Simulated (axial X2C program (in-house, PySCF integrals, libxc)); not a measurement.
**AtAs⁺: from the state search to constants**

What are the state, bond length, wavenumber and bond energy of AtAs⁺, and what does spin–orbit coupling change?

Method: all-electron X2C, At dyall-cv3z, As dyall-cv3z; program: an in-house X2C program for linear molecules on PySCF integrals.

All values are calculated.

**1. The job**

task.json reads:

```json
{
 "zs": [
  85,
  33
 ],
 "q": 1,
 "bas": [
  "dyall-cv3z",
  "dyall-cv3z"
 ],
 "levels": [
  "PBE0",
  "HF",
  "TPSSh"
 ],
 "cc": true,
 "r0": 2.68,
 "thr": -1.0,
 "nmax": 90,
 "npts": 10,
 "nst": 2,
 "ntry": 6
}
```

Keys: zs atomic numbers; q charge; bas basis sets; levels methods (HF also brings MP2); cc coupled cluster on or off; r0 starting distance in Å; thr threshold in hartree for freezing inner shells (an s shell follows its p shell); nmax most natural virtual spinors; npts points asked for on the curve; nst determinants followed; ntry starts of the search.

Run with:

```sh
python so2c.py task.json out
```

Spin-free means the one-electron spin-free X2C Hamiltonian; two-component (2c) means X2C with spin–orbit coupling and atomic mean-field two-electron Coulomb and Gaunt terms. Basis: At dyall-cv3z contracted to [12s14p10d5f1g], As dyall-cv3z contracted to [9s9p6d4f1g]; Gaussian nuclei, density fitting. Masses: At 209.987 u, As 74.922 u.

Notation: σ, π±, δ± give the projection m of an orbital's angular momentum (0, ±1, ±2), α and β its spin, Λ and M_S the sums; ω is the projection of a spinor's total angular momentum and Ω the sum. Logs are in hartree.

The results follow Hamiltonian by Hamiltonian and level by level.

**2. State search with PBE0**

PBE0 moves the distance from 2.680 Å to 2.519 Å and compares determinants there.

Spin-free determinants:

```tsv
ΔE (eV)	state	open shells
0.00	M_S = 1/2, Λ = 1	beyond closed shells: π+α
1.54	M_S = 3/2, Λ = 1	beyond closed shells: 2 × π+α, π+β, 2 × π-α
2.45	M_S = 3/2, Λ = 0	beyond closed shells: σα, π+α, π-α
2.59	M_S = 1/2, Λ = 1	beyond closed shells: π+α, 2 × π+β, 2 × π-α
2.59	M_S = 1/2, Λ = 3	beyond closed shells: 2 × π+α, 2 × π+β, π-α
2.92	M_S = 1/2, Λ = 0	beyond closed shells: σβ, π+α, π-α
3.01	M_S = 1/2, Λ = 0	beyond closed shells: σα
```

Two-component determinants:

| ΔE (eV) | state | open shells |
| --- | --- | --- |
| 0.00 | Ω = 1/2 | excess of +ω over −ω: ω = 1/2 |
| 0.70 | Ω = 3/2 | excess of +ω over −ω: ω = 3/2 |
| 1.30 | Ω = 5/2 | excess of +ω over −ω: ω = -1/2, 2 × ω = 3/2 |
| 1.99 | Ω = 3/2 | excess of +ω over −ω: ω = 3/2 |
| 2.33 | Ω = 7/2 | excess of +ω over −ω: ω = 1/2, 2 × ω = 3/2 |
| 2.33 | Ω = 1/2 | excess of +ω over −ω: 2 × ω = -1/2, ω = 3/2 |
| 3.61 | Ω = 1/2 | excess of +ω over −ω: ω = 1/2 |

**3. PBE0, spin-free**

State followed: M_S = 1/2, Λ = 1 (beyond closed shells: π+α). The scan is laid around 2.519 Å, a first estimate of the minimum, and this SCF restarts from the orbitals of the search.

Output at 2.519 Å:

```text
spin-free X2C-1e  PBE0
basis functions 251  fitting functions 1408  grid points 5806
iter        total energy     max residual
   1     -25133.946950035     6.50e-06
   2     -25133.946950034     9.38e-06
converged
one-electron -35514.49174743  Coulomb 10296.11553591  exact exchange -124.27651798  xc functional -380.55268685  nuclear repulsion 589.25846631
```

Along the bond, energies from the lowest point:

```csv
R (Å),E (eV),μ (D),HOMO (eV),LUMO (eV),iterations
2.292,0.2668,1.90,-12.11,-10.27,12
2.368,0.0686,2.24,-12.23,-10.39,12
2.443,0.0000,2.57,-12.34,-10.52,12
2.519,0.0266,2.89,-12.43,-10.63,2
2.607,0.1414,3.21,-12.52,-10.76,13
2.695,0.3126,3.45,-12.59,-10.86,13
```

Dipoles are positive if As is the positive end and refer to the centre of mass.

Outer orbitals at the reference distance:

```
symmetry  occupied  ε (eV)              atomic character
      σα       yes  -28.03   79% At s, 11% As s, 6% As p
      σβ       yes  -28.01    82% At s, 7% As s, 6% As p
      σα       yes  -23.34  74% As s, 11% At p, 11% At s
      σβ       yes  -22.19   75% As s, 13% At p, 8% At s
      σα       yes  -15.43   47% At p, 43% As p, 6% As s
      σβ       yes  -15.19   48% At p, 40% As p, 8% As s
     π+α       yes  -14.67            56% At p, 41% As p
     π-α       yes  -14.22   63% At p, 34% As p, 2% As d
     π-β       yes  -14.10   83% At p, 14% As p, 2% As d
     π+β       yes  -14.10   83% At p, 14% As p, 2% As d
     π+α       yes  -12.43            56% As p, 41% At p
     π-α        no  -10.63   63% As p, 34% At p, 2% At d
     π-β        no   -9.57   82% As p, 14% At p, 4% At d
     π+β        no   -9.57   82% As p, 14% At p, 4% At d
      σα        no   -7.59  40% As p, 32% At p, 11% At d
```

PBE0 fields in the half plane through the axis: z from -2.4 to 4.8 Å across, distance from the axis 0.15 to 2.25 Å upwards; At lies at z = 0 and As at z = 2.519 Å; the ELF is damped to zero where the density is low.

log10 density (e/bohr³). Ten even steps from '0' (-4.79 ) to '9' (1.99 ):
```
0011222222222222222211000
0112233333333333332221100
0122334444433333333332210
1223344444444444444433211
1233445555544444554443221
1234455666555555555543321
2234456777655556776544322
2234557898755557886554322
```

ELF. Ten even steps from ' ' (0.00 ) to '@' (0.83 ):
```
          ..::--==--::..        ......            
        ::==++******++--......::--====--..        
      ::==**##%%%%%%##++--::--==**####**==::      
    ..--**%%%%%%%%%%##**++==++**%%@@@@@@##++::    
    ::++##%%##******####**++**####%%@@@@@@##==..  
  ..--++####++========**####**--::--++@@@@%%++::  
  ..--**##++==######====####--::**++::**@@@@**--  
  ..--****==**--**--**--**##::##==##==--@@@@##--  
```

Re = 2.456 Å, ωe = 278.0 cm⁻¹, Be = 0.05059 cm⁻¹, De = 3.71 eV, μ = 2.63 D.

**4. HF, spin-free**

The SCF at the reference distance of 2.519 Å:

```text
spin-free X2C-1e  HF
basis functions 251  fitting functions 1408  grid points 5806
iter        total energy     max residual
   1     -25126.223817112     7.21e-01
   2     -25126.271222241     7.22e-03
   3     -25126.273768210     4.77e-03
   4     -25126.274563141     3.02e-03
   5     -25126.275041916     2.32e-03
   6     -25126.275455968     1.71e-03
   7     -25126.275712390     1.32e-03
   8     -25126.275956693     1.55e-03
   9     -25126.276150483     1.68e-03
  10     -25126.276297718     1.74e-03
  11     -25126.276321512     1.63e-03
  12     -25126.276351285     1.60e-03
  13     -25126.276356979     1.57e-03
  14     -25126.276356634     1.55e-03
  15     -25126.276329550     1.49e-03
  16     -25126.276293598     1.45e-03
  17     -25126.276112589     1.29e-03
  18     -25126.275927504     1.24e-03
  19     -25126.275709453     1.18e-03
  20     -25126.275472902     1.21e-03
  21     -25126.275174148     1.31e-03
  22     -25126.275197804     1.17e-03
  23     -25126.275021938     1.16e-03
  24     -25126.274612527     1.54e-03
  25     -25126.274731978     1.28e-03
  26     -25126.274786126     1.24e-03
  27     -25126.275062663     1.57e-03
  28     -25126.275090531     1.41e-03
  29     -25126.275134447     1.40e-03
  30     -25126.275139349     1.36e-03
  31     -25126.275588062     1.88e-03
  32     -25126.275603724     1.54e-03
  33     -25126.275143217     1.32e-03
  34     -25126.274790227     1.53e-03
  35     -25126.274638823     1.35e-03
  36     -25126.274901916     1.46e-03
  37     -25126.274973468     1.34e-03
  38     -25126.275095775     1.34e-03
  39     -25126.274864229     1.68e-03
  40     -25126.274639435     1.90e-03
  41     -25126.274810075     1.51e-03
  42     -25126.275013029     1.33e-03
  43     -25126.275904191     2.36e-03
  44     -25126.275364848     1.38e-03
  45     -25126.275166510     1.45e-03
  46     -25126.275292355     1.21e-03
  47     -25126.275618927     1.54e-03
  48     -25126.275512651     1.23e-03
  49     -25126.275619980     1.31e-03
  50     -25126.275680028     1.41e-03
  51     -25126.275939377     1.79e-03
  52     -25126.276066243     1.77e-03
  53     -25126.276003707     1.56e-03
  54     -25126.275082963     1.94e-03
  55     -25126.275455193     1.50e-03
  56     -25126.275434371     1.42e-03
  57     -25126.274894626     1.54e-03
  58     -25126.275107645     1.34e-03
  59     -25126.275229079     1.40e-03
  60     -25126.275106345     1.45e-03
  61     -25126.274973661     1.64e-03
  62     -25126.275016652     1.25e-03
  63     -25126.274886209     1.25e-03
  64     -25126.275450791     1.94e-03
  65     -25126.275582246     1.72e-03
  66     -25126.275552679     1.50e-03
  67     -25126.275507781     1.41e-03
  68     -25126.275476648     1.39e-03
  69     -25126.275437408     1.37e-03
  70     -25126.275329257     1.29e-03
  71     -25126.275242200     1.29e-03
  72     -25126.275212707     1.29e-03
  73     -25126.275151943     1.29e-03
  74     -25126.275050672     1.27e-03
  75     -25126.275215351     1.47e-03
  76     -25126.275303598     1.47e-03
  77     -25126.275288874     1.35e-03
  78     -25126.275438939     1.52e-03
  79     -25126.274558658     1.63e-03
  80     -25126.274275844     1.53e-03
NOT converged
one-electron -35514.52733389  Coulomb 10296.31007440  exact exchange -497.31548266  xc functional 0.00000000  nuclear repulsion 589.25846631
```

No constants are quoted: only 5 points converged.

**5. TPSSh, spin-free**

Output at 2.519 Å:

```text
spin-free X2C-1e  TPSSh
basis functions 251  fitting functions 1408  grid points 5806
iter        total energy     max residual
   1     -25133.492010179     1.75e-01
   2     -25133.492424607     1.11e-02
   3     -25133.481949939     1.53e-02
   4     -25133.486954272     1.43e-02
   5     -25133.493840478     4.89e-04
   6     -25133.493850452     1.52e-04
   7     -25133.493850930     4.33e-05
   8     -25133.493851036     1.92e-05
   9     -25133.493851114     1.01e-05
  10     -25133.493851138     6.98e-06
  11     -25133.493851140     1.64e-06
converged
one-electron -35512.52823166  Coulomb 10294.09365207  exact exchange -49.70379608  xc functional -454.61394177  nuclear repulsion 589.25846631
```

Re = 2.468 Å, ωe = 271.0 cm⁻¹, Be = 0.05012 cm⁻¹, De = 3.83 eV, μ = 2.49 D.

**6. Correlated methods, spin-free**

Correlated methods: 11 electrons correlated (frozen shells, counted by type: At 5 s, 4 p, 3 d, 1 f; As 3 s, 2 p, 1 d), 267 virtual spinors in MP2.

MP2: No constants are quoted: the scan has only 5 points.

**7. A higher determinant, spin-free**

State: M_S = 3/2, Λ = 1 (beyond closed shells: 2 × π+α, π+β, 2 × π-α).

Output at the reference distance:

```text
spin-free X2C-1e  PBE0
basis functions 251  fitting functions 1408  grid points 5806
iter        total energy     max residual
   1     -25133.890299779     2.89e-05
   2     -25133.890299790     1.92e-05
   3     -25133.890299796     4.57e-06
   4     -25133.890299797     2.70e-06
converged
one-electron -35513.00633786  Coulomb 10294.74747326  exact exchange -124.30190604  xc functional -380.58799547  nuclear repulsion 589.25846631
```

```csv
R (Å),E above the lowest PBE0 point (eV)
2.292,2.689
2.368,2.175
2.443,1.813
2.519,1.568
2.607,1.396
2.695,1.315
```

No constants are quoted: the lowest point is the long end of the scan.

**8. The spin-free curves together**

Energy (eV) of the followed determinant, spin-free, from each level's lowest point:

```csv
R (Å),PBE0,HF,MP2 (spin-contaminated),TPSSh
2.292,0.267,0.463,0.123,0.292
2.368,0.069,0.232,0.000,0.082
2.443,0.000,0.103,0.083,0.000
2.519,0.027,n/a,n/a,0.013
2.607,0.141,0.000,0.332,0.114
2.695,0.313,0.007,0.461,0.273
```

**9. PBE0, 2c**

State followed: Ω = 1/2 (excess of +ω over −ω: ω = 1/2). The scan is laid around 2.519 Å, a first estimate of the minimum, and this SCF restarts from the orbitals of the search.

Output at 2.519 Å:

```text
two-component X2C + atomic mean field  PBE0
basis functions 251  fitting functions 1408  grid points 5806
iter        total energy     max residual
   1     -25144.256795946     4.96e-06
   2     -25144.256795948     4.07e-06
   3     -25144.256795949     3.70e-06
converged
one-electron -35499.06170526  Coulomb 10294.29887143  exact exchange -124.28701614  xc functional -380.68984582  nuclear repulsion 589.25846631  atomic mean-field constant -23.77556647
```

Along the bond, energies from the lowest point:

```csv
R (Å),E (eV),μ (D),HOMO (eV),LUMO (eV),iterations
2.292,0.3767,1.22,-12.29,-9.73,12
2.368,0.1379,1.46,-12.39,-9.84,12
2.443,0.0239,1.69,-12.48,-9.94,12
2.519,0.0000,1.88,-12.56,-10.03,3
2.607,0.0507,2.05,-12.62,-10.11,12
2.695,0.1560,2.18,-12.66,-10.16,12
```

Dipoles are positive if As is the positive end and refer to the centre of mass.

Outer spinors at the reference distance:

```csv
ω,occupied,ε (eV),atomic character,λ mixture
1/2,yes,-28.16,"84% At s, 6% As p, 6% As s",100% σ
-1/2,yes,-28.00,"80% At s, 10% As s, 6% As p",100% σ
-1/2,yes,-23.11,"74% As s, 12% At p, 10% At s",100% σ
1/2,yes,-21.78,"74% As s, 16% At p, 6% At s",100% σ
-1/2,yes,-16.65,"78% At p, 14% As p, 5% As s","53% π, 47% σ"
1/2,yes,-16.51,"75% At p, 15% As p, 7% As s","57% π, 43% σ"
1/2,yes,-14.35,"48% As p, 45% At p, 4% As s","52% σ, 48% π"
-1/2,yes,-14.34,"58% At p, 35% As p, 3% As s","55% σ, 45% π"
-3/2,yes,-13.60,"50% As p, 46% At p",100% π
3/2,yes,-13.45,"81% At p, 15% As p, 3% As d",100% π
1/2,yes,-12.56,"72% As p, 24% At p, 2% At d","92% π, 8% σ"
-3/2,no,-10.03,"50% At p, 46% As p",100% π
-1/2,no,-9.28,"89% As p, 6% At p, 4% At d","98% π, 2% σ"
3/2,no,-8.97,"80% As p, 15% At p, 4% At d",100% π
-1/2,no,-7.38,"40% As p, 33% At p, 11% At d","97% σ, 3% π"
```

PBE0 fields in the half plane through the axis: z from -2.4 to 4.8 Å across, distance from the axis 0.15 to 2.25 Å upwards; At lies at z = 0 and As at z = 2.519 Å; the ELF is damped to zero where the density is low.

log10 density (e/bohr³). Ten even steps from '0' (-4.74 ) to '9' (1.99 ):
```
0011122222222222222211000
0112223333333333332221100
0122333444433333333322210
1123344444444444444333211
1223445555544444554443221
1233455666555555555543321
2234456777655556776544322
2234556898655557886554322
```

ELF. Ten even steps from '0' (0.00 ) to '9' (0.83 ):
```
0000012332210001111100000
0000235565421123444320000
0002467777643335677652000
0013678888764457899975200
0025787666666667889997410
0136775444466663235998520
0136754777446732652699630
0146756363636627474399730
```

Re = 2.505 Å, ωe = 240.8 cm⁻¹, ωexe = 0.835 cm⁻¹, Be = 0.04863 cm⁻¹, De = 2.86 eV, μ = 1.85 D.

**10. HF, 2c**

The SCF at the reference distance of 2.519 Å:

```text
two-component X2C + atomic mean field  HF
basis functions 251  fitting functions 1408  grid points 5806
iter        total energy     max residual
   1     -25136.427998555     9.51e-01
   2     -25136.476631449     7.25e-03
   3     -25136.479510086     4.67e-03
   4     -25136.480832031     3.87e-03
   5     -25136.482164748     4.10e-03
   6     -25136.484164343     4.11e-03
   7     -25136.485907787     3.10e-03
   8     -25136.486793533     1.61e-03
   9     -25136.486888431     6.23e-04
  10     -25136.486943319     2.54e-04
  11     -25136.486945896     7.05e-05
  12     -25136.486946384     4.42e-05
  13     -25136.486946516     2.80e-05
  14     -25136.486946581     1.38e-05
  15     -25136.486946605     6.64e-06
  16     -25136.486946608     4.71e-06
  17     -25136.486946610     2.70e-06
converged
one-electron -35498.32190262  Coulomb 10293.75541998  exact exchange -497.40336382  xc functional 0.00000000  nuclear repulsion 589.25846631  atomic mean-field constant -23.77556647
```

No constants are quoted: the lowest point is the long end of the scan.

**11. TPSSh, 2c**

The SCF at the reference distance of 2.519 Å:

```text
two-component X2C + atomic mean field  TPSSh
basis functions 251  fitting functions 1408  grid points 5806
iter        total energy     max residual
   1     -25143.777200801     1.67e-01
   2     -25143.778376339     1.09e-02
   3     -25143.775830525     1.17e-02
   4     -25143.776244939     9.50e-03
   5     -25143.779080387     4.06e-04
   6     -25143.779083703     2.01e-04
   7     -25143.779085917     5.71e-05
   8     -25143.779086499     5.00e-05
   9     -25143.779086713     4.03e-06
  10     -25143.779086715     1.95e-06
converged
one-electron -35497.15197627  Coulomb 10292.32931567  exact exchange -49.70781880  xc functional -454.73150714  nuclear repulsion 589.25846631  atomic mean-field constant -23.77556647
```

Re = 2.514 Å, ωe = 238.2 cm⁻¹, ωexe = 0.777 cm⁻¹, Be = 0.04828 cm⁻¹, De = 3.04 eV, μ = 1.80 D.

**12. MP2, 2c**

Correlated methods: 11 electrons correlated (frozen shells, counted by type: At 5 s, 4 p, 3 d, 1 f; As 3 s, 2 p, 1 d), 267 virtual spinors in MP2.

Output of the correlated part at 2.519 Å:

```text
correlated 11  virtual 267  natural virtual 90  E(MP2) -0.192757979  MP2 remainder -0.007166203
iter   CCSD correlation   residual
   1     -0.204829996   1.21e-01
   2     -0.212756400   6.19e-02
   3     -0.215173532   4.07e-02
   4     -0.217763638   2.97e-02
   5     -0.218541396   1.15e-02
   6     -0.218748789   3.99e-03
   7     -0.218783456   1.62e-03
   8     -0.218777906   7.67e-04
   9     -0.218775774   3.63e-04
  10     -0.218778270   1.38e-04
  11     -0.218779207   6.03e-05
  12     -0.218779239   2.48e-05
  13     -0.218779182   1.41e-05
  14     -0.218779400   8.04e-06
  15     -0.218779642   4.99e-06
  16     -0.218779811   2.70e-06
  17     -0.218779879   1.44e-06
  18     -0.218779909   7.94e-07
  19     -0.218779933   4.37e-07
  20     -0.218779943   2.29e-07
(T) -0.010849660  T1 0.0821  D1 0.2303  max T2 0.110
```

T1 in the output is the amplitude norm over the root of the electron number; divide by √2 for the Lee–Taylor value.

Coupled cluster ran at too few distances for a curve.

MP2: No constants are quoted: the reference is strongly spin-contaminated.

**13. A higher determinant, 2c**

State: Ω = 3/2 (excess of +ω over −ω: ω = 3/2).

Output at the reference distance:

```text
two-component X2C + atomic mean field  PBE0
basis functions 251  fitting functions 1408  grid points 5806
iter        total energy     max residual
   1     -25144.231161599     4.65e-06
   2     -25144.231161600     4.67e-06
converged
one-electron -35499.03831507  Coulomb 10294.28279676  exact exchange -124.28198321  xc functional -380.67655993  nuclear repulsion 589.25846631  atomic mean-field constant -23.77556647
```

```csv
R (Å),E above the lowest PBE0 point (eV)
2.292,1.075
2.368,0.833
2.443,0.718
2.519,0.698
2.607,0.759
2.695,0.882
```

Re = 2.501 Å, ωe = 252.2 cm⁻¹, ωexe = 0.604 cm⁻¹, Be = 0.04882 cm⁻¹, μ = 2.53 D. Te = 0.70 eV.

**14. The 2c curves together**

Energy (eV) of the followed determinant, 2c, from each level's lowest point:

```csv
R (Å),PBE0,HF,MP2 (spin-contaminated),TPSSh
2.292,0.377,0.755,0.324,0.404
2.368,0.138,0.436,0.122,0.156
2.443,0.024,0.228,0.027,0.032
2.519,0.000,0.100,0.000,0.000
2.607,0.051,0.023,0.025,0.043
2.695,0.156,0.000,0.090,0.143
```

Time for the job: 3.6 min (1 thread of Intel Xeon 6975P-C (Granite Rapids), shared host).

**15. What came out**

Lowest determinant that the search found at its distance, spin-free: M_S = 1/2, Λ = 1 (beyond closed shells: π+α).

Lowest determinant that the search found at its distance, 2c: Ω = 1/2 (excess of +ω over −ω: ω = 1/2).

```tsv
Hamiltonian	level	Re (Å)	ωe (cm⁻¹)	De (eV)	μ (D)
spin-free	PBE0	2.456	278.0	3.71	2.63
spin-free	TPSSh	2.468	271.0	3.83	2.49
2c	PBE0	2.505	240.8	2.86	1.85
2c	TPSSh	2.514	238.2	3.04	1.80
```

Dipoles are positive if As is the positive end and refer to the centre of mass. No constants: spin-free HF (only 5 points converged); spin-free MP2 (the scan has only 5 points); 2c HF (the lowest point is the long end of the scan); 2c MP2 (the reference is strongly spin-contaminated).

Time per point (s) on 1 thread of Intel Xeon 6975P-C (Granite Rapids), shared host (2c runs); the times are rough: PBE0 1.7, TPSSh 2.6.

In words: At PBE0, going from spin-free to two-component changes Re by +49 mÅ, ωe by -13.4 %; at least one of these shifts is too large to ignore. De moves by -0.85 eV; both De rest on single-determinant atoms, which can miss part of an open shell's spin–orbit lowering.

De refers to At + As+; at PBE0, two-component, to At+ + As; at TPSSh, two-component, to At+ + As, each in the lowest determinant found, which need not be this curve's own limit. Each curve is one determinant whose occupation by symmetry is held fixed; it was picked as the lowest of a PBE0 search that is not exhaustive. De is counted from the lowest determinant-based energies of the atoms at the same level, without counterpoise correction. Density functionals use the spin component along the axis (collinear). The meta-GGAs lack a current-density term, which matters for open shells with orbital currents, atoms included. The spin-free determinant is spin-contaminated at some levels.

Timing: 11 timed runs behind this (inputs of 2 atoms) took 6.5 to 80 s of wall time each (median 12 s), on one thread of Intel Xeon 6975P-C (Granite Rapids). The machines were shared with other jobs.
